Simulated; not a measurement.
# C2H8SSi: the cost of one run

The runs use an electronic-structure code, Gaussian basis; PBE0-D4, def2-SVP first, then def2-TZVP.

115 further runs of the same task are left out: 1 that didn't finish, 114 set aside as unsound or not needed.

### Step 1. The starting structure

The guess: 12 atoms, charge 0, spin multiplicity 1.

Atoms are counted from 1 here; the program's logs count them from 0.

Bond lengths: Si1–S3 2.064 Å, Si1–C5 1.893 Å, Si1–C6 1.893 Å, C5–H7 1.087 Å, C5–H8 1.085 Å, C5–H9 1.086 Å, C6–H10 1.087 Å, C6–H11 1.085 Å, C6–H12 1.086 Å. Angles: S3–Si1–C5 121.9°, S3–Si1–C6 122.3°, C5–Si1–C6 111.9°, Si1–C5–H7 110.3°, Si1–C5–H8 110.3°, Si1–C5–H9 112.9°, H7–C5–H8 107.0°, H7–C5–H9 108.0°, H8–C5–H9 108.1°, Si1–C6–H10 110.8°, Si1–C6–H11 110.4°, Si1–C6–H12 112.3°, H10–C6–H11 107.3°, H10–C6–H12 107.9°, H11–C6–H12 108.1°.

As a file:

```xyz
12

Si    0.06490   -0.33820   -0.33900
H    -0.68690    0.83400   -1.66240
S     0.26180   -1.68660   -1.88880
H    -0.47990   -0.06120   -2.28490
C     1.54490    0.62740    0.34060
C    -1.35110   -0.43570    0.91310
H     2.31180   -0.05650    0.69510
H     1.99350    1.22870   -0.44380
H     1.27840    1.28760    1.16120
H    -1.13520   -1.17290    1.68210
H    -2.26900   -0.74210    0.42180
H    -1.53340    0.51540    1.40500
```

Distances that are to change: H2–H4 1.11 Å, Si1–H2 1.92 Å, S3–H4 1.83 Å.

### Step 2. Constrained relaxation of the guess

hold/in.yaml

```yaml
crystal:
  periodic: [false, false, false]
  atoms:
    - {symbol: Si, position_ang: [0.064900, -0.338200, -0.339000]}
    - {symbol: H, position_ang: [-0.686900, 0.834000, -1.662400]}
    - {symbol: S, position_ang: [0.261800, -1.686600, -1.888800]}
    - {symbol: H, position_ang: [-0.479900, -0.061200, -2.284900]}
    - {symbol: C, position_ang: [1.544900, 0.627400, 0.340600]}
    - {symbol: C, position_ang: [-1.351100, -0.435700, 0.913100]}
    - {symbol: H, position_ang: [2.311800, -0.056500, 0.695100]}
    - {symbol: H, position_ang: [1.993500, 1.228700, -0.443800]}
    - {symbol: H, position_ang: [1.278400, 1.287600, 1.161200]}
    - {symbol: H, position_ang: [-1.135200, -1.172900, 1.682100]}
    - {symbol: H, position_ang: [-2.269000, -0.742100, 0.421800]}
    - {symbol: H, position_ang: [-1.533400, 0.515400, 1.405000]}
basis:
  gaussian: {orbitals: def2-SVP}
hamiltonian: {xc: pbe0, dispersion: d4}
relax: {f_tol: 0.04, max_steps: 150, escape_saddle: false, constraints: [{distance: [1, 3]}, {distance: [0, 1]}, {distance: [2, 3]}]}
```

Started as:

```
$ dft run in.yaml --threads 4 --pin off --events-out ev --progress --plain --max-ram 9574MiB
```

**Question.** How long does this run take on 4 threads of Arm Neoverse V1, shared host?

About 18 s.
